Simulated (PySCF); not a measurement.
# C6H9FO: runs on many settings, part 3 of 3

PySCF 2.14.0. Atoms count from 0. Earlier steps stand in the parts before.

## 5. Indirect couplings: PBE0/6-31G*

The job: settings as JSON, then the geometry in Å.

```
{"job": {"kind": "j", "xc": "PBE0", "basis": "6-31G*", "scf": {"max_cycle": 8}}, "charge": 0, "multiplicity": 1}
C     -2.158405     0.870510    -0.536227
C     -1.310828    -0.268550    -0.001524
F     -1.887299    -1.478466    -0.345421
C      0.121210    -0.238026    -0.578992
C      0.981274    -1.324807    -0.002672
C      1.959844    -0.785578     0.701164
C      1.865565     0.706695     0.634198
O      0.765474     0.976234    -0.224138
H     -2.269112     0.771757    -1.613473
H     -1.659493     1.808835    -0.313826
H     -3.144034     0.858253    -0.077678
H     -1.266623    -0.253009     1.095145
H      0.048395    -0.301788    -1.674525
H      0.753671    -2.361584    -0.157519
H      2.735825    -1.282948     1.251232
H      2.768635     1.163750     0.209368
H      1.688903     1.150752     1.624977
```

Level: PBE0/6-31G* indirect spin-spin coupling, non-relativistic, gas phase.

Output:

```text
final grid: 138408 points
cycle   1  E = -408.5233788305  dE =  1.134e+00  |g| = 7.181e-01  |ddm| = 3.778e+00
cycle   2  E = -408.4559744925  dE =  6.740e-02  |g| = 9.646e-01  |ddm| = 1.373e+00
cycle   3  E = -408.6212827407  dE = -1.653e-01  |g| = 9.010e-02  |ddm| = 8.309e-01
cycle   4  E = -408.6228908076  dE = -1.608e-03  |g| = 3.092e-02  |ddm| = 1.026e-01
cycle   5  E = -408.6231021305  dE = -2.113e-04  |g| = 7.947e-03  |ddm| = 3.311e-02
cycle   6  E = -408.6231122900  dE = -1.016e-05  |g| = 3.886e-03  |ddm| = 9.818e-03
cycle   7  E = -408.6231157672  dE = -3.477e-06  |g| = 5.381e-04  |ddm| = 3.517e-03
cycle   8  E = -408.6231158273  dE = -6.008e-08  |g| = 2.126e-04  |ddm| = 6.633e-04
SCF not converged, last energy = -408.6231158273
```

Run time: 5.1 s. Hardware: 1 thread of AMD EPYC 9R14, shared host; peak memory 0.62 GiB.

**What went wrong.** The cap of 8 cycles ended the SCF at a gradient of 2.1e-04. Cure: raise the cap. Numbers printed on the way are no properties of the molecule.

## 6. Excited states and response: PBE0/MINI

The job, as its differences from that of step 5:

```diff
@@ -1,2 +1,2 @@
-{"job": {"kind": "j", "xc": "PBE0", "basis": "6-31G*", "scf": {"max_cycle": 8}}, "charge": 0, "multiplicity": 1}
+{"job": {"kind": "uv", "xc": "PBE0", "basis": "MINI", "nstates": 6, "ntriplets": 2, "tda": false, "scf": {"aux": "def2-universal-jkfit", "guess": "sap"}}, "charge": 0, "multiplicity": 1}
 C     -2.158405     0.870510    -0.536227
```

Level: TDDFT PBE0/MINI, vertical, gas phase, core orbitals frozen in the response.

Output:

```text
final grid: 138408 points
cycle   1  E = -404.2367977345  dE = -8.347e-01  |g| = 1.809e+00  |ddm| = 7.685e+00
cycle   2  E = -398.3799608033  dE =  5.857e+00  |g| = 4.956e+00  |ddm| = 1.065e+01
cycle   3  E = -405.3901176313  dE = -7.010e+00  |g| = 6.007e-01  |ddm| = 8.787e+00
cycle   4  E = -405.4988179438  dE = -1.087e-01  |g| = 3.078e-01  |ddm| = 1.549e+00
cycle   5  E = -405.5269569070  dE = -2.814e-02  |g| = 1.057e-01  |ddm| = 5.977e-01
cycle   6  E = -405.5305758453  dE = -3.619e-03  |g| = 1.582e-02  |ddm| = 1.727e-01
cycle   7  E = -405.5306478465  dE = -7.200e-05  |g| = 5.546e-03  |ddm| = 3.222e-02
cycle   8  E = -405.5306573785  dE = -9.532e-06  |g| = 9.967e-04  |ddm| = 9.582e-03
cycle   9  E = -405.5306577126  dE = -3.341e-07  |g| = 1.699e-04  |ddm| = 2.047e-03
cycle  10  E = -405.5306577229  dE = -1.023e-08  |g| = 3.490e-05  |ddm| = 3.774e-04
cycle  11  E = -405.5306577233  dE = -4.712e-10  |g| = 7.195e-06  |ddm| = 8.486e-05
converged SCF energy = -405.5306577233

Static polarisability (au): isotropic 44.955, principal 32.416 41.395 61.055

Singlet excitations
state   eV       nm        f      main configurations
  1   5.2416    236.5   0.04017   H->L 0.98
  2   6.9693    177.9   0.00021   H-1->L 0.96
  3   7.1897    172.4   0.00095   H-4->L 0.61, H-3->L 0.29
  4   7.3353    169.0   0.01458   H-2->L 0.81, H-3->L 0.18
  5   8.5132    145.6   0.00338   H->L+1 0.95
  6   8.7464    141.8   0.27947   H-3->L 0.47, H-4->L 0.33, H-2->L 0.10

Triplet excitations (Tamm-Dancoff, eV): 4.3766 5.4710
```

Wall time 4.1 s (1 thread of AMD EPYC 9R14, shared host); peak memory 0.42 GiB.

Frontier orbitals and where they lie:

```
orbital      eV                      atoms
 HOMO−3  -10.12  C4 26 %, O7 22 %, C5 22 %
 HOMO−2   -9.97   F2 54 %, O7 20 %, C5 9 %
 HOMO−1   -9.59   F2 76 %, H11 8 %, C0 7 %
   HOMO   -8.02    O7 59 %, F2 8 %, C1 6 %
   LUMO   -1.52           C5 46 %, C4 45 %
 LUMO+1    2.31  C3 22 %, O7 19 %, C1 15 %
 LUMO+2    3.93  C1 21 %, C6 19 %, O7 12 %
```

With each of the 6 states as a Gaussian band of 0.4 eV half-width at 1/e, the curve within the window shown has maxima at 236 nm (ε 1,600), 169 nm (ε 630), 142 nm (ε 11,000) L/(mol cm). Beyond the last state computed it falls off for lack of states. The curve at chosen wavelengths:

(nm, ε (L/mol/cm)): (137, 6471), (142, 11394), (147, 6214), (153, 898), (158, 198), (163, 394), (168, 618), (173, 537), (179, 239), (184, 79), (189, 20), (194, 4), (199, 4), (205, 28), (210, 106), (215, 293), (220, 620), (225, 1040), (231, 1476), (236, 1625), (241, 1531), (246, 1258), (251, 916), (257, 545), (262, 319), (267, 173)

Further results of this job:

```
           property  computed
  dipole moment (D)      1.32
polarisability (Å³)      6.66
 HOMO–LUMO gap (eV)      6.50
      −ε(HOMO) (eV)      8.02
```

## 7. Side by side: spin-spin couplings

Couplings (Hz), each a mean over the pairs like the one named, with basis size and wall time:

```
                   run   C1–F2  C1–H11  C4–H13  C5–H14  C3–H12  C6–H15  C6–H16  functions  time
         PBE0/pcSseg-1  -186.1   166.9   168.4   164.2   164.1   159.6   157.5        181  27 s
BLYP/pcSseg-1 in water  -213.7   170.4   169.1   166.1   165.9   161.4   160.1        181  14 s
  HSE06/6-31G in water  -233.9   175.9   174.4   172.9   172.4   164.8   163.3         90  12 s
```

## 8. Outcome

This closing draws on all 3 parts.

```
                                     quantity                                            value
largest coupling of the table (PBE0/pcSseg-1)                         1J(C,F) C1–F2, -186.1 Hz
                   lowest singlet (PBE0/MINI)                      5.24 eV (237 nm), f = 0.040
     brightest single state of those computed                      state 6, 8.75 eV, f = 0.279
                               lowest triplet                                          4.38 eV
      range of J(C1,F2), mean over like pairs                              -233.9 to -186.1 Hz
                property runs in this session  5, of which 1 failed and 1 gave unsound results
```

**Reading.** A minimal basis gives no usable values, so read them as a test of settings alone. In the run at PBE0/pcSseg-1, the largest coupling of the table is C1–F2, -186.1 Hz, of which the Fermi-contact term gives -233.9 Hz. Couplings across rotatable bonds belong to this one conformer; where others are populated, the observed values are averages. The lowest singlet, at 5.24 eV, is HOMO→LUMO 0.98 and is weak; of the 6 states computed, the strongest absorption comes from state 6 at 8.75 eV (the last computed, so partners may be missing). The lowest triplet lies 0.87 eV below the lowest singlet (triplets in Tamm-Dancoff, singlets in full TDDFT). At PBE0/MINI, states above −ε(HOMO) (8.02 eV) lie where TDDFT describes them poorly and they hang on the basis; the brightest is among them. The basis of PBE0/MINI has no diffuse functions, so Rydberg states are missing and the high states are unreliable. The coupling C1–F2, as a mean over pairs of its kind, runs from -233.9 Hz (HSE06/6-31G in water) to -186.1 Hz (PBE0/pcSseg-1). Couplings from bases without tight functions are rough.
